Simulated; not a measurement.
**Y3NbO: what a guessed cell relaxes into**

Aim: relax a trial structure of Y3NbO and see where it ends.

Computed with an electronic-structure code (DFT PBE, scalar-relativistic, plane waves, PAW, unless a step's input says otherwise).

1 further run of the same task is left out (set aside as unsound or not needed).

### 1 Starting point

It takes space group R-3m (No. 166, trigonal). The conventional cell has a = 5.559 Å, b = 5.559 Å, c = 10.723 Å, α = 90.00°, β = 90.00°, γ = 120.00°. Y (site symmetry 2/m) is surrounded by 2 Nb at 2.40 Å and 4 Y at 2.78 Å and 2 O at 2.78 Å. Around Nb (site symmetry -3m) lie 6 Y at 2.40 Å. Around O (site symmetry -3m) lie 6 Y at 2.78 Å.

As a file:

```xyz
5
Lattice="2.7796 1.6048 3.5744 -2.7796 1.6048 3.5744 0.0000 -3.2097 3.5744" Properties=species:S:1:pos:R:3 pbc="T T T"
Y     0.0000    1.6048    3.5744
Y    -1.3898   -0.8024    3.5744
Y     1.3898   -0.8024    3.5744
Nb    0.0000    0.0000    5.3616
O     0.0000    0.0000    0.0000
```

Recipe of the guess: random cell by space group and Wyckoff sites (R-3m, No. 166). Its size is a rough estimate.

### 2 A first look at the guess

The input, input.yaml:

```yaml
crystal:
  lattice:
    - [2.77964641, 1.6048296, 3.57439831]
    - [-2.77964641, 1.6048296, 3.57439831]
    - [0.0, -3.2096592, 3.57439831]
  atoms:
    - { symbol: "Y", position: [0.5, 0.5, 0.0] }
    - { symbol: "Y", position: [0.0, 0.5, 0.5] }
    - { symbol: "Y", position: [0.5, 0.0, 0.5] }
    - { symbol: Nb, position: [0.5, 0.5, 0.5] }
    - { symbol: O, position: [0.0, 0.0, 0.0] }
basis:
  ecutwfc: 420
kpoints:
  mp_grid: { grid: [6, 6, 6] }
hamiltonian:
  xc: pbe
scf:
  occupations: { method: gaussian, width: 0.1 }
  lower_state_search: "off"
output:
  forces: true
  stress: true
  eigenvalues: true
```

Run with:

```
$ dft run input.yaml --threads 1 --pin off --max-ram 2560MiB --backend cpu --events-out ev --progress --plain --runs-dir out
```

The program printed (excerpt; [...] marks lines left out):

```text
[...]
SCF converged after 7 iterations
Free energy (F): -16654.798032 eV
[...]
E sigma→0 (E₀):  -16654.785182 eV
Entropy (-TS):   -0.025699 eV (-5.140 meV/atom)
Fermi energy:    13.723329 eV
[...]
--- Forces (eV/Å), atoms counted from 1 ---
  atom   1  Y      0.00000000     0.00000000     0.00000000
  atom   2  Y     -0.00000000    -0.00000000     0.00000000
  atom   3  Y      0.00000000     0.00000000     0.00000000
  atom   4  Nb     0.00000000     0.00000000     0.00000000
  atom   5  O      0.00000000     0.00000000    -0.00000000
[...]
--- Stress (GPa, compression-positive) ---
       31.716978      -0.000000       0.000000
       -0.000000      31.716978      -0.000000
        0.000000      -0.000000      34.913950
  P = ⅓ Tr σ = 32.7826 GPa (327.826 kbar)
--- Band table (eV; the first three rows and the last of 32) ---
[...]
```

Run time: 4.8 s. Hardware: 1 thread of Arm Neoverse V2, shared host; peak memory 0.4 GiB.

From the probe: pressure 32.8 GPa, largest force 0.00 eV/Å, gap on this mesh none (metal). A cheap, loose relaxation comes first.

### 3 Coarse relaxation

input.yaml: that of step 2 with these lines changed.

```diff
@@ -24 +24,6 @@
   eigenvalues: true
+relax:
+  adjacent_minimum: "off"
+  f_tol: 0.04
+  max_steps: 70
+  cell: { stress_tol: 0.4 }
```

Run with:

```
$ dft run input.yaml --threads 1 --pin off --max-ram 2560MiB --backend cpu --events-out ev --progress --plain --runs-dir out
```

The program printed:

```text
Warning: RAYON_NUM_THREADS=1 ignored (pool sized by the plan → 1); use --threads N
Engine: dft, aarch64-unknown-linux-gnu
Pseudopotentials: kind: paw
Pseudopotential: Y, paw, valence charge 11, recommended cutoff 420 eV (normal), Y.paw
Pseudopotential: Nb, paw, valence charge 13, recommended cutoff 420 eV (normal), Nb.paw
Pseudopotential: O, paw, valence charge 6, recommended cutoff 420 eV (normal), O.paw
Functional definition: PBE
  parameter kappa = 0.804
  parameter beta = 0.06672455060314922
  exchange = pbe_x(kappa = kappa, mu = beta*pi^2/3)
  correlation = pbe_c(beta = beta)
Crystal: 5 atoms, lattice volume = 95.669 Å³
Basis set: ecut = 420 eV, 1853 PW (Γ), exchange–correlation on 72×72×72 points (8 copies of the dense FFT grid, shifted against one another)
Bands: 32, of which v1, the nominal top of the filled ones, is band 26 counted from 1 (25 counted from 0)
Symmetry: 12 space group operations
Space group: R-3m (ITA 166), of the structure as read, at distance tolerance 4.6e-5 Å
k-points: 32 of 216
Non-local potential: Y, projectors of the file, l = 0: 3, l = 1: 2, l = 2: 2, l = 3: 1
Non-local potential: Nb, projectors of the file, l = 0: 3, l = 1: 2, l = 2: 2, l = 3: 1
Non-local potential: O, projectors of the file, l = 0: 2, l = 1: 2, l = 2: 1
PAW form: soft (Blöchl's): semilocal exchange-correlation on the pseudo side does not see the compensation charge
PAW one-centre angular grid: Y, 590 points (default); XC on 64 Gauss nodes
PAW one-centre angular grid: Nb, 590 points (default); XC on 64 Gauss nodes
PAW one-centre angular grid: O, 110 points (default); XC on 64 Gauss nodes
Initial density: superposition of atomic densities (neutral atoms: chi_scale 0, normalization atom), corrected by the library's trained network
Initial wavefunctions: pseudopotential atomic-orbital guess
Functional: x = pbe(κ = 0.804, μ = 0.2195149727645171), c = pbe(β = 0.06672455060314922)
SCF iter   1: F=—  HF=-16654.888484 eV  |F-HF|=—  |Δ(HF+E_count)|=         —  Δρ=1.96e-2  dr2=4.36e-1  ethr=1.77e-3  ⟨swp⟩=5.6  Hψ=4351  notcnv=0
preconditioner: auto → Kerker (q_TF=auto, 2.465 Å⁻¹)  [metal: Δε(μ)=0.014 eV  Ē_g=3.745 eV  σ=0.100 eV  W_gap=0.08  n_scr=20 (ndim 8)  ℏωp=16.1 eV  f_vac=0.000  D(μ)=3.74/eV (n_scr^D=20)]
SCF iter   2: F=—  HF=-16654.821632 eV  |F-HF|=—  |Δ(HF+E_count)|=   6.69e-2  Δρ=1.03e-2  dr2=1.22e-1  ethr=8.39e-4  ⟨swp⟩=1.0  Hψ=1281  notcnv=0  defer=3
SCF iter   3: F=—  HF=-16654.797830 eV  |F-HF|=—  |Δ(HF+E_count)|=   2.38e-2  Δρ=1.90e-3  dr2=3.16e-3  ethr=2.35e-4  ⟨swp⟩=2.4  Hψ=1540  notcnv=0  defer=3
SCF iter   4: F=—  HF=-16654.797976 eV  |F-HF|=—  |Δ(HF+E_count)|=   1.46e-4  Δρ=6.84e-4  dr2=4.82e-4  ethr=6.07e-6  ⟨swp⟩=2.4  Hψ=1516  notcnv=0  defer=3
SCF iter   5: F=—  HF=-16654.798023 eV  |F-HF|=—  |Δ(HF+E_count)|=   4.66e-5  Δρ=1.62e-4  dr2=2.67e-5  ethr=9.26e-7  ⟨swp⟩=2.2  Hψ=1253  notcnv=0  defer=3
SCF iter   6: F=—  HF=-16654.798031 eV  |F-HF|=—  |Δ(HF+E_count)|=   8.34e-6  Δρ=3.54e-5  dr2=1.24e-6  ethr=5.13e-8  ⟨swp⟩=2.2  Hψ=1422  notcnv=0  defer=24
SCF iter   7: F=-16654.798032 eV  HF=-16654.798032 eV  |F-HF|=1.81e-8  |Δ(HF+E_count)|=   4.77e-7  Δρ=8.51e-6  dr2=7.71e-8  ethr=1.92e-10  ⟨swp⟩=9.3  Hψ=4466  notcnv=0
SCF 1 converged in 7 iterations: F = -16654.798032 eV  dr2 = 7.71e-8
relax step   1: F+E_penalty+E_count = -16654.79803158 eV  Δ(F+E_penalty+E_count) = +0.000e0 eV  max|allowed force component| = 6.406e-29 eV/Å  Δτ_max = 0.0000 Å  P = +32.783 GPa  Ω = 95.669 Å³  (7 SCF iters, dr2 threshold 1.00e-7 eV, accepted)
Crystal: 5 atoms, lattice volume = 110.055 Å³
Basis set: ecut = 420 eV, 2161 PW (Γ), exchange–correlation on 72×72×72 points (8 copies of the dense FFT grid, shifted against one another)
Initial density: handed on by an earlier stage of this run
Initial wavefunctions: those handed on with the density
SCF iter   1: F=—  HF=-16657.501278 eV  |F-HF|=—  |Δ(HF+E_count)|=         —  Δρ=3.77e-2  dr2=3.46e0  ethr=3.10e-3  ⟨swp⟩=6.8  Hψ=3877  notcnv=0
preconditioner: auto → Kerker (q_TF=auto, 2.408 Å⁻¹)  [metal: Δε(μ)=0.065 eV  Ē_g=3.504 eV  σ=0.100 eV  W_gap=0.33  n_scr=20 (ndim 8)  ℏωp=15.0 eV  f_vac=0.000  D(μ)=3.89/eV (n_scr^D=20)]
SCF iter   2: F=—  HF=-16657.094574 eV  |F-HF|=—  |Δ(HF+E_count)|=   4.07e-1  Δρ=2.69e-2  dr2=6.65e-1  ethr=3.10e-3  ⟨swp⟩=2.0  Hψ=1771  notcnv=0  defer=20
SCF iter   3: F=—  HF=-16656.999560 eV  |F-HF|=—  |Δ(HF+E_count)|=   9.50e-2  Δρ=8.38e-3  dr2=2.35e-1  ethr=1.28e-3  ⟨swp⟩=2.0  Hψ=1688  notcnv=0  defer=23
SCF iter   4: F=—  HF=-16656.937494 eV  |F-HF|=—  |Δ(HF+E_count)|=   6.21e-2  Δρ=5.79e-3  dr2=4.00e-2  ethr=4.52e-4  ⟨swp⟩=2.1  Hψ=1438  notcnv=0  defer=23
SCF iter   5: F=—  HF=-16656.933915 eV  |F-HF|=—  |Δ(HF+E_count)|=   3.58e-3  Δρ=9.38e-4  dr2=3.11e-3  ethr=7.70e-5  ⟨swp⟩=2.0  Hψ=1388  notcnv=0  defer=22
SCF iter   6: F=—  HF=-16656.933719 eV  |F-HF|=—  |Δ(HF+E_count)|=   1.97e-4  Δρ=4.36e-4  dr2=4.98e-4  ethr=5.99e-6  ⟨swp⟩=1.7  Hψ=1117  notcnv=0  defer=22
SCF iter   7: F=—  HF=-16656.933708 eV  |F-HF|=—  |Δ(HF+E_count)|=   1.13e-5  Δρ=1.84e-4  dr2=8.37e-5  ethr=9.58e-7  ⟨swp⟩=1.4  Hψ=1045  notcnv=0  defer=22
SCF iter   8: F=—  HF=-16656.933702 eV  |F-HF|=—  |Δ(HF+E_count)|=   6.03e-6  Δρ=1.95e-5  dr2=5.45e-7  ethr=1.61e-7  ⟨swp⟩=1.9  Hψ=1169  notcnv=0  defer=22
SCF iter   9: F=-16656.933702 eV  HF=-16656.933702 eV  |F-HF|=7.64e-9  |Δ(HF+E_count)|=   1.67e-7  Δρ=4.37e-6  dr2=3.13e-8  ethr=9.62e-10  ⟨swp⟩=8.4  Hψ=4073  notcnv=0
SCF 2 converged in 9 iterations: F = -16656.933702 eV  dr2 = 3.13e-8
relax step   2: F+E_penalty+E_count = -16656.93370168 eV  Δ(F+E_penalty+E_count) = -2.136e0 eV  max|allowed force component| = 3.397e-29 eV/Å  Δτ_max = 0.0000 Å  P = +16.715 GPa  Ω = 110.055 Å³  energy of the carried Pulay correction = -1.173e-2 eV  (9 SCF iters, dr2 threshold 5.00e-7 eV, accepted)
Crystal: 5 atoms, lattice volume = 124.468 Å³
Basis set: ecut = 420 eV, 2425 PW (Γ), exchange–correlation on 72×72×72 points (8 copies of the dense FFT grid, shifted against one another)
SCF iter   1: F=—  HF=-16658.424399 eV  |F-HF|=—  |Δ(HF+E_count)|=         —  Δρ=3.31e-2  dr2=3.03e0  ethr=3.10e-3  ⟨swp⟩=7.0  Hψ=3891  notcnv=0
preconditioner: auto → Kerker (q_TF=auto, 2.359 Å⁻¹)  [metal: Δε(μ)=0.013 eV  Ē_g=3.084 eV  σ=0.100 eV  W_gap=0.07  n_scr=20 (ndim 8)  ℏωp=14.1 eV  f_vac=0.000  D(μ)=5.24/eV (n_scr^D=50)]
SCF iter   2: F=—  HF=-16658.108785 eV  |F-HF|=—  |Δ(HF+E_count)|=   3.16e-1  Δρ=1.05e-2  dr2=5.58e-1  ethr=3.10e-3  ⟨swp⟩=1.9  Hψ=1467  notcnv=0  defer=4
SCF iter   3: F=—  HF=-16658.019527 eV  |F-HF|=—  |Δ(HF+E_count)|=   8.93e-2  Δρ=4.44e-3  dr2=6.28e-2  ethr=1.07e-3  ⟨swp⟩=1.6  Hψ=1064  notcnv=0  defer=17
SCF iter   4: F=—  HF=-16658.003605 eV  |F-HF|=—  |Δ(HF+E_count)|=   1.59e-2  Δρ=1.34e-3  dr2=5.57e-3  ethr=1.21e-4  ⟨swp⟩=2.0  Hψ=1597  notcnv=0  defer=16
SCF iter   5: F=—  HF=-16658.003723 eV  |F-HF|=—  |Δ(HF+E_count)|=   1.18e-4  Δρ=7.77e-4  dr2=1.03e-3  ethr=1.07e-5  ⟨swp⟩=2.0  Hψ=1270  notcnv=0  defer=16
SCF iter   6: F=—  HF=-16658.003761 eV  |F-HF|=—  |Δ(HF+E_count)|=   3.77e-5  Δρ=1.39e-4  dr2=3.01e-5  ethr=1.98e-6  ⟨swp⟩=2.0  Hψ=1226  notcnv=0  defer=16
SCF iter   7: F=—  HF=-16658.003770 eV  |F-HF|=—  |Δ(HF+E_count)|=   8.75e-6  Δρ=3.24e-5  dr2=2.01e-6  ethr=5.79e-8  ⟨swp⟩=2.0  Hψ=1290  notcnv=0  defer=16
SCF iter   8: F=-16658.003771 eV  HF=-16658.003771 eV  |F-HF|=2.69e-8  |Δ(HF+E_count)|=   1.27e-6  Δρ=9.00e-6  dr2=1.72e-7  ethr=9.62e-10  ⟨swp⟩=8.2  Hψ=4228  notcnv=0
SCF 3 converged in 8 iterations: F = -16658.003771 eV  dr2 = 1.72e-7
relax step   3: F+E_penalty+E_count = -16658.00377105 eV  Δ(F+E_penalty+E_count) = -1.070e0 eV  max|allowed force component| = 1.767e-29 eV/Å  Δτ_max = 0.0000 Å  P = +7.761 GPa  Ω = 124.468 Å³  energy of the carried Pulay correction = -2.194e-2 eV  (8 SCF iters, dr2 threshold 5.00e-7 eV, accepted)
[... from here on, the SCF cycles and remarks between the steps are left out ...]
relax step   4: F+E_penalty+E_count = -16658.43507449 eV  Δ(F+E_penalty+E_count) = -4.313e-1 eV  max|allowed force component| = 6.064e-29 eV/Å  Δτ_max = 0.0000 Å  P = +2.061 GPa  Ω = 137.268 Å³  energy of the carried Pulay correction = -2.997e-2 eV  (8 SCF iters, dr2 threshold 5.00e-7 eV, accepted)
relax step   5: F+E_penalty+E_count = -16658.58941647 eV  Δ(F+E_penalty+E_count) = -1.543e-1 eV  max|allowed force component| = 2.204e-29 eV/Å  Δτ_max = 0.0000 Å  P = -0.849 GPa  Ω = 145.071 Å³  energy of the carried Pulay correction = -3.442e-2 eV  (7 SCF iters, dr2 threshold 5.00e-7 eV, accepted)
relax step   6: F+E_penalty+E_count = -16658.66910502 eV  Δ(F+E_penalty+E_count) = -7.969e-2 eV  max|allowed force component| = 3.781e-29 eV/Å  Δτ_max = 0.0000 Å  P = -0.405 GPa  Ω = 143.356 Å³  energy of the carried Pulay correction = -3.343e-2 eV  (7 SCF iters, dr2 threshold 5.00e-7 eV, accepted)
relax step   7: F+E_penalty+E_count = -16658.68011121 eV  Δ(F+E_penalty+E_count) = -1.101e-2 eV  max|allowed force component| = 2.887e-29 eV/Å  Δτ_max = 0.0000 Å  P = +0.106 GPa  Ω = 141.679 Å³  energy of the carried Pulay correction = -3.245e-2 eV  (6 SCF iters, dr2 threshold 5.00e-7 eV, accepted)
relax step   8: F+E_penalty+E_count = -16659.10585788 eV  Δ(F+E_penalty+E_count) = -4.257e-1 eV  max|allowed force component| = 4.402e-29 eV/Å  Δτ_max = 0.0000 Å  P = +3.019 GPa  Ω = 141.679 Å³  stress off target by 4.00e0 GPa  SCF on the basis re-selected at this cell (its energy is not comparable with the rows above)  (7 SCF iters)
relax step   9: F+E_penalty+E_count = -16659.29347640 eV  Δ(F+E_penalty+E_count) = -1.876e-1 eV  max|allowed force component| = 5.185e-29 eV/Å  Δτ_max = 0.0000 Å  P = +0.985 GPa  Ω = 148.607 Å³  energy of the carried Pulay correction = -4.558e-3 eV  (7 SCF iters, dr2 threshold 5.00e-7 eV, accepted)
relax step  10: F+E_penalty+E_count = -16659.37013105 eV  Δ(F+E_penalty+E_count) = -7.665e-2 eV  max|allowed force component| = 3.445e-30 eV/Å  Δτ_max = 0.0000 Å  P = +0.236 GPa  Ω = 151.515 Å³  energy of the carried Pulay correction = -6.973e-3 eV  (6 SCF iters, dr2 threshold 5.00e-7 eV, accepted)
relax step  11: F+E_penalty+E_count = -16659.37476858 eV  Δ(F+E_penalty+E_count) = -4.638e-3 eV  max|allowed force component| = 5.406e-29 eV/Å  Δτ_max = 0.0000 Å  P = +0.026 GPa  Ω = 152.240 Å³  energy of the carried Pulay correction = -7.627e-3 eV  (8 SCF iters, accepted)
iter 1 solved again at ethr=1.09e-6 eV; its pass at ethr=3.10e-3 eV (dr2=5.69e-4 eV) is discarded
SCF iter   1: F=—  HF=-16659.402255 eV  |F-HF|=—  |Δ(HF+E_count)|=         —  Δρ=8.73e-4  dr2=4.49e-4  ethr=1.09e-6  ⟨swp⟩=3.1  Hψ=6430  notcnv=0
preconditioner: auto → Kerker (q_TF=auto, 2.281 Å⁻¹)  [metal: Δε(μ)=0.065 eV  Ē_g=2.483 eV  σ=0.100 eV  W_gap=0.35  n_scr=26 (ndim 8)  ℏωp=12.8 eV  f_vac=0.000  D(μ)=2.26/eV (n_scr^D=6)]
SCF iter   2: F=—  HF=-16659.402572 eV  |F-HF|=—  |Δ(HF+E_count)|=   3.17e-4  Δρ=3.81e-4  dr2=4.62e-5  ethr=8.63e-7  ⟨swp⟩=2.0  Hψ=1283  notcnv=0
SCF iter   3: F=—  HF=-16659.402758 eV  |F-HF|=—  |Δ(HF+E_count)|=   1.85e-4  Δρ=6.55e-5  dr2=2.27e-6  ethr=8.88e-8  ⟨swp⟩=2.0  Hψ=1340  notcnv=0
SCF iter   4: F=—  HF=-16659.402763 eV  |F-HF|=—  |Δ(HF+E_count)|=   5.52e-6  Δρ=4.93e-6  dr2=6.58e-8  ethr=4.36e-9  ⟨swp⟩=2.0  Hψ=1338  notcnv=0
SCF iter   5: F=—  HF=-16659.402763 eV  |F-HF|=—  |Δ(HF+E_count)|=   6.03e-9  Δρ=1.68e-6  dr2=1.12e-8  ethr=1.26e-10  ⟨swp⟩=2.0  Hψ=1336  notcnv=0
SCF iter   6: F=-16659.402763 eV  HF=-16659.402763 eV  |F-HF|=2.69e-10  |Δ(HF+E_count)|=  2.44e-10  Δρ=5.25e-7  dr2=8.57e-10  ethr=6.15e-12  ⟨swp⟩=4.4  Hψ=3217  notcnv=0
SCF 12 converged in 6 iterations: F = -16659.402763 eV  dr2 = 8.57e-10
relax step  12: F+E_penalty+E_count = -16659.40276331 eV  Δ(F+E_penalty+E_count) = -2.799e-2 eV  max|allowed force component| = 1.947e-29 eV/Å  Δτ_max = 0.0000 Å  P = +0.191 GPa  Ω = 152.240 Å³  stress off target by 3.22e-1 GPa  SCF on the basis re-selected at this cell (its energy is not comparable with the rows above)  (6 SCF iters)
basis re-selected at this cell: Δ(F+E_penalty+E_count) = -2.799e-2 eV, ΔP = +0.166 GPa vs the last step (what re-selecting the basis moved, of the pressure what is left beyond the Pulay correction that the steps carried, after the strain that the cell walked since its last selection, with what the two solves' SCF thresholds leave and, on support functions, any second-order correction that the steps lacked; it is no measure of the basis error at this ecutwfc). This SCF's stress stands 3.22e-1 GPa from its target on what of the cell is left free (relax.cell.stress_tol is 4.00e-1 GPa) and its largest allowed force component is 1.95e-29 eV/Å (relax.f_tol is 4.00e-2 eV/Å): within both
SCF converged after 6 iterations
Free energy (F): -16659.402763 eV
Harris-Foulkes:  -16659.402763 eV  (|F-HF|=2.69e-10)
Internal energy: -16659.391429 eV  (E = F + TS)
E sigma→0 (E₀):  -16659.397096 eV
Entropy (-TS):   -0.011334 eV (-2.267 meV/atom)
Fermi energy:    7.608731 eV
--- Per-component energies (eV) ---
  E_band       = -617.938876
  E_kinetic    = 1483.944129
  E_local      = -4096.610979  (includes V_loc(G=0)·N_el)
  E_nonlocal   = 325.270103
  E_hartree    = 1437.190606
  E_xc         = -766.928838
  E_vxc        = -901.140394  (∫ρ·V_xc dr)
  E_paw        = -11707.877275  (= ΣΔE_a)
  E_vpaw       = -303.786387  (= ΣTr[D̂ρ^β])
  E_aug_tail   = 0.002249  (compensation charges beyond the density's cutoff)
  E_ewald      = -3334.381425
  E_smearing   = -0.011334  (= −TS)
  E_closure    = 0.000000  (closes the sum)
  Σ components = -16659.402763   (vs F -16659.402763, Δ=0.00e0)
--- Forces (eV/Å), atoms counted from 1 ---
  atom   1  Y      0.00000000    -0.00000000     0.00000000
  atom   2  Y      0.00000000     0.00000000     0.00000000
  atom   3  Y     -0.00000000    -0.00000000     0.00000000
  atom   4  Nb    -0.00000000     0.00000000     0.00000000
  atom   5  O      0.00000000     0.00000000    -0.00000000
  max |Σ_I F_I| component: 2.89e-29 eV/Å
--- Stress (GPa, compression-positive) ---
        0.321651       0.000000       0.000000
        0.000000       0.321651      -0.000000
        0.000000      -0.000000      -0.068928
  P = ⅓ Tr σ = 0.1915 GPa (1.915 kbar)
--- Band table (eV; the first three rows and the last of 32) ---
  k-point 0: bands = ["-46.0201", "-35.3076", "-35.2868", "-35.2868", "-22.4701", "-22.4408", "-22.4408", "-15.3797", "-15.3527", "-15.3527", "-15.3244", "-15.3244", "-15.2970", "-15.0823", "-15.0660", "-15.0660", "-7.8638", "3.9674", "5.2219", "5.3219", "5.3219", "5.9888", "5.9888", "6.4016", "6.4016", "6.4397", "7.2940", "7.7424", "7.7424", "10.1415", "10.4223", "10.4223"]
  k-point 1: bands = ["-46.0199", "-35.3073", "-35.2898", "-35.2867", "-22.4637", "-22.4404", "-22.4140", "-15.3769", "-15.3532", "-15.3496", "-15.3276", "-15.3249", "-15.3004", "-15.1418", "-15.0784", "-15.0680", "-7.8624", "4.1143", "5.2908", "5.4077", "5.4522", "6.0176", "6.1340", "6.3644", "6.4312", "6.4470", "7.4439", "7.8865", "7.9294", "9.9602", "10.0225", "10.1203"]
  k-point 2: bands = ["-46.0196", "-35.3063", "-35.2964", "-35.2867", "-22.4604", "-22.4396", "-22.3498", "-15.3699", "-15.3542", "-15.3411", "-15.3361", "-15.3262", "-15.3093", "-15.2801", "-15.0833", "-15.0720", "-7.8596", "4.3692", "5.3474", "5.6714", "5.7096", "6.0707", "6.2037", "6.5725", "6.5835", "6.6033", "7.9482", "8.2597", "8.2857", "9.0121", "9.0440", "9.6008"]
  k-point 31: bands = ["-46.0178", "-35.3091", "-35.3026", "-35.3026", "-22.3266", "-22.3075", "-22.3075", "-15.5082", "-15.4471", "-15.4357", "-15.4357", "-15.3002", "-15.3002", "-15.2374", "-15.2374", "-15.2332", "-7.8573", "6.0400", "6.0482", "6.0482", "6.4135", "6.5898", "6.5898", "7.6838", "7.7620", "7.7620", "7.9630", "8.3040", "8.8627", "8.8627", "9.1130", "9.1195"]
--- Relaxed structure (10 steps of the walk, 10 accepted, 2 SCFs on fresh bases) ---
  F+E_penalty+E_count = -16659.40276331 eV   max|allowed force component| = 1.947e-29 eV/Å   (the final SCF, on the basis selected at the relaxed cell)
  cell:  # Å, volume = 152.2402 Å³
    - [3.727586119862198, 2.1521228497299525, 3.1628843536623656]
    - [-3.727586119862198, 2.1521228497299525, 3.1628843536623656]
    - [1.0351424937529729e-16, -4.304245699459905, 3.1628843536623656]
  atoms:
    - { symbol: Y, position: [0.5, 0.5, 5.551115123125783e-17] }
    - { symbol: Y, position: [5.551115123125783e-17, 0.5, 0.5] }
    - { symbol: Y, position: [0.5, 5.551115123125783e-17, 0.5] }
    - { symbol: Nb, position: [0.5000000000000001, 0.5000000000000001, 0.5000000000000001] }
    - { symbol: O, position: [-2.9483292275413655e-34, 3.60118731935702e-35, 2.706940611466022e-34] }
```

Run time: 76 s. Hardware: 1 thread of Arm Neoverse V2, shared host; peak memory 0.46 GiB.

Step by step:

| step | energy from step 1 (eV/cell) | largest force component (eV/Å) | pressure (GPa) | volume (Å³) |
| --- | --- | --- | --- | --- |
| 1 | 0.0000 | 0.0000 | 32.78 | 95.67 |
| 2 | -2.1357 | 0.0000 | 16.72 | 110.06 |
| 3 | -3.2057 | 0.0000 | 7.76 | 124.47 |
| 4 | -3.6370 | 0.0000 | 2.06 | 137.27 |
| 5 | -3.7914 | 0.0000 | -0.85 | 145.07 |
| 6 | -3.8711 | 0.0000 | -0.41 | 143.36 |
| 7 | -3.8821 | 0.0000 | 0.11 | 141.68 |
| 8 | -4.3078 | 0.0000 | 3.02 | 141.68 |
| 9 | -4.4954 | 0.0000 | 0.98 | 148.61 |
| 10 | -4.5721 | 0.0000 | 0.24 | 151.51 |
| 11 | -4.5767 | 0.0000 | 0.03 | 152.24 |
| 12 | -4.6047 | 0.0000 | 0.19 | 152.24 |

Step 1 is the start. Steps 8, 12 each repeat the geometry before them on a plane-wave basis chosen anew, so the energy can jump there without any move.

Lengths and angles in the start's conventional setting:

|  | before | after | change |
| --- | --- | --- | --- |
| a (Å) | 5.559 | 7.455 | +34.1 % |
| b (Å) | 5.559 | 7.455 | +34.1 % |
| c (Å) | 10.723 | 9.489 | -11.5 % |
| volume (Å³/atom) | 19.13 | 30.45 | +59.1 % |
| shortest distance (Å) | 2.402 | 2.671 | +11.2 % |
| space group (0.01 Å) | R-3m | R-3m | same |

The run keeps the 12 symmetry operations of the start, so it could not have lowered the symmetry.

(Continued in part 2 of 2.)
